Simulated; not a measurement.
# DyMgSb3: one candidate of a structure search, part 2 of 2

The task: take a trial cell of DyMgSb3 to zero force and stress.

DFT PBE, scalar-relativistic, plane waves, PAW; 4f electrons in the core of a trivalent norm-conserving potential. Earlier steps stand in the parts before.

### 4 Final relaxation

The end of the coarse run is made exact in the group found at a tolerance of 0.06 Å and reduced to its primitive cell.

Contents of input.yaml:

```yaml
crystal:
  lattice:
    - [5.33044607, 0.0, 0.0]
    - [0.0, 5.33044607, 0.0]
    - [0.0, 0.0, 5.33044607]
  atoms:
    - { symbol: Dy, position: [0.0, 0.0, 0.0] }
    - { symbol: Mg, position: [0.5, 0.5, 0.5] }
    - { symbol: Sb, position: [0.5, 0.5, 0.0] }
    - { symbol: Sb, position: [0.0, 0.5, 0.5] }
    - { symbol: Sb, position: [0.5, 0.0, 0.5] }
basis:
  ecutwfc: 630
kpoints:
  mp_grid: { grid: [8, 8, 8] }
hamiltonian:
  xc: pbe
  pseudopotentials:
    kind: paw
    paw: { Dy: "pseudopotentials/pbe/nc/lanthanide_3plus/Dy.nc.paw" }
scf:
  occupations: { method: gaussian, width: 0.1 }
output:
  forces: true
  stress: true
  eigenvalues: true
relax:
  adjacent_minimum: "off"
  f_tol: 0.01
  max_steps: 80
  cell: { stress_tol: 0.05 }
```

Started as:

```sh
> dft run input.yaml --threads 1 --pin off --max-ram 2560MiB --backend cpu --events-out ev --progress --plain --runs-dir out
```

The log of the run (excerpt; [...] marks lines left out):

```text
Warning: RAYON_NUM_THREADS=1 ignored (pool sized by the plan → 1); use --threads N
Dy: read from a norm-conserving record beside PAW files; such a site has no one-centre terms, and under a hybrid no exact exchange with its core (scaled_semilocal), whatever hamiltonian.pseudopotentials.frozen_core_exchange says
[...]
Pseudopotentials: kind: paw
Pseudopotential: Dy, nc, valence charge 11, recommended cutoff 625.861884 eV (normal), <dir>
Pseudopotential: Mg, paw, valence charge 10, recommended cutoff 420 eV (normal), Mg.paw
Pseudopotential: Sb, paw, valence charge 15, recommended cutoff 420 eV (normal), Sb.paw
Functional definition: PBE
[...]
Crystal: 5 atoms, lattice volume = 151.457 Å³
Basis set: ecut = 630 eV, 5449 PW (Γ), exchange–correlation on 90×90×90 points (8 copies of the dense FFT grid, shifted against one another)
[...]
  atom   5  Sb     0.00000000     0.00000000    -0.00000000
[...]
--- Stress (GPa, compression-positive) ---
       -0.039103       0.000000       0.000000
        0.000000      -0.039103       0.000000
        0.000000       0.000000      -0.039103
  P = ⅓ Tr σ = -0.0391 GPa (-0.391 kbar)
--- Band table (eV; the first three rows and the last of 35) ---
[...]
--- Relaxed structure (1 steps of the walk, 1 accepted, 1 SCFs on fresh bases) ---
  F+E_penalty+E_count = -22557.46400492 eV   max|allowed force component| = 1.735e-28 eV/Å   (the final SCF, on the basis selected at the relaxed cell)
  cell:  # Å, volume = 151.4575 Å³
    - [5.33044607, 0.0, 0.0]
    - [0.0, 5.33044607, 0.0]
    - [0.0, 0.0, 5.33044607]
  atoms:
    - { symbol: Dy, position: [0.0, 0.0, 0.0] }
    - { symbol: Mg, position: [0.5000000000000001, 0.5000000000000001, 0.5000000000000001] }
    - { symbol: Sb, position: [0.5000000000000001, 0.5000000000000001, 0.0] }
    - { symbol: Sb, position: [0.0, 0.5000000000000001, 0.5000000000000001] }
    - { symbol: Sb, position: [0.5000000000000001, 0.0, 0.5000000000000001] }
```

It took 41 s on 1 thread of Arm Neoverse V2, shared host; peak memory 0.59 GiB.

The steps of the relaxation:

```csv
step,energy from step 1 (eV/cell),largest force component (eV/Å),pressure (GPa),volume (Å³)
1,0.0000,0.0000,-0.04,151.46
2,0.0000,0.0000,-0.04,151.46
```

Step 1 is the start. Step 2 repeats the geometry before it on a plane-wave basis chosen anew for that cell, so its energy need not be comparable with the rows above.

|  | before | after | change |
| --- | --- | --- | --- |
| a (Å) | 5.330 | 5.330 | 0.0 % |
| b (Å) | 5.330 | 5.330 | 0.0 % |
| c (Å) | 5.330 | 5.330 | 0.0 % |
| volume (Å³/atom) | 30.29 | 30.29 | 0.0 % |
| shortest distance (Å) | 2.665 | 2.665 | 0.0 % |
| space group (0.01 Å) | Pm-3m | Pm-3m | same |

Forces and stress were held to the start's 48 operations: a distortion of lower symmetry was not tested.

### 5 Changed: preconditioner ldos, ecutwfc left out

Changes to input.yaml since step 4:

```diff
@@ -11,4 +11,2 @@
     - { symbol: Sb, position: [0.5, 0.0, 0.5] }
-basis:
-  ecutwfc: 630
 kpoints:
@@ -22,6 +20,7 @@
   occupations: { method: gaussian, width: 0.1 }
+  mixing: { preconditioner: ldos }
 output:
   forces: true
+  eigenvalues: true
   stress: true
-  eigenvalues: true
 relax:
```

Started as:

```sh
> dft run input.yaml --threads 1 --pin off --max-ram 2560MiB --backend cpu --events-out ev --progress --plain --runs-dir out
```

The log of the run (excerpt; [...] marks lines left out):

```text
Warning: RAYON_NUM_THREADS=1 ignored (pool sized by the plan → 1); use --threads N
[...]
Dy: read from a norm-conserving record beside PAW files; such a site has no one-centre terms, and under a hybrid no exact exchange with its core (scaled_semilocal), whatever hamiltonian.pseudopotentials.frozen_core_exchange says
[...]
Pseudopotentials: kind: paw
Pseudopotential: Dy, nc, valence charge 11, recommended cutoff 625.861884 eV (normal), <dir>
Pseudopotential: Mg, paw, valence charge 10, recommended cutoff 420 eV (normal), Mg.paw
Pseudopotential: Sb, paw, valence charge 15, recommended cutoff 420 eV (normal), Sb.paw
Functional definition: PBE
[...]
Crystal: 5 atoms, lattice volume = 151.457 Å³
Basis set: ecut = 625.861884 eV, 5449 PW (Γ), exchange–correlation on 90×90×90 points (8 copies of the dense FFT grid, shifted against one another)
[...]
  atom   5  Sb    -0.00000000     0.00000000     0.00000000
[...]
--- Stress (GPa, compression-positive) ---
       -0.039034       0.000000       0.000000
        0.000000      -0.039034       0.000000
       -0.000000      -0.000000      -0.039034
  P = ⅓ Tr σ = -0.0390 GPa (-0.390 kbar)
--- Band table (eV; the first three rows and the last of 35) ---
[...]
--- Relaxed structure (1 steps of the walk, 1 accepted, 1 SCFs on fresh bases) ---
  F+E_penalty+E_count = -22557.46380279 eV   max|allowed force component| = 4.031e-28 eV/Å   (the final SCF, on the basis selected at the relaxed cell)
  cell:  # Å, volume = 151.4575 Å³
    - [5.33044607, 0.0, 0.0]
    - [0.0, 5.33044607, 0.0]
    - [0.0, 0.0, 5.33044607]
  atoms:
    - { symbol: Dy, position: [0.0, 0.0, 0.0] }
    - { symbol: Mg, position: [0.5000000000000001, 0.5000000000000001, 0.5000000000000001] }
    - { symbol: Sb, position: [0.5000000000000001, 0.5000000000000001, 0.0] }
    - { symbol: Sb, position: [0.0, 0.5000000000000001, 0.5000000000000001] }
    - { symbol: Sb, position: [0.5000000000000001, 0.0, 0.5000000000000001] }
```

Wall time 40 s (1 thread of Arm Neoverse V2, shared host); peak memory 0.59 GiB.

```csv
run,ending,energy change,pressure (GPa),gap (eV),force (eV/Å),cycles,time
step 4,converged,0,0.0,0.00,0.00,-,41 s
variant,converged,0.0 meV/atom,0.0,0.00,0.00,-,40 s
```

Changing the mixing and cutoff hardly moves the energy: 0.0 meV/atom.

### 6 What came out

This closing draws on all 2 parts. Changes of volume or cell count from the first structure of part 1.

```
                              quantity                                                                      value
symmetry at the end (tolerance 0.05 Å)                                                space group Pm-3m (No. 221)
                     conventional cell  a = 5.330 Å, b = 5.330 Å, c = 5.330 Å, α = 90.00°, β = 90.00°, γ = 90.00°
                                volume                                                              30.29 Å³/atom
              energy over the elements                                                              +0.19 eV/atom
                       gap on the mesh                                                               none (metal)
```

The space group Pm-3m (No. 221) is kept, and the volume per atom grows by 40.6 % from the first guess. With a positive formation energy it can't be a ground state. No finished test with a distortion of lower symmetry is shown, so the end may be a saddle point. Spin-orbit coupling is left out for Dy, Sb. The lanthanide's 4f electrons sit in the core of its potential, so it is trivalent by construction and shows no f bands or moments.
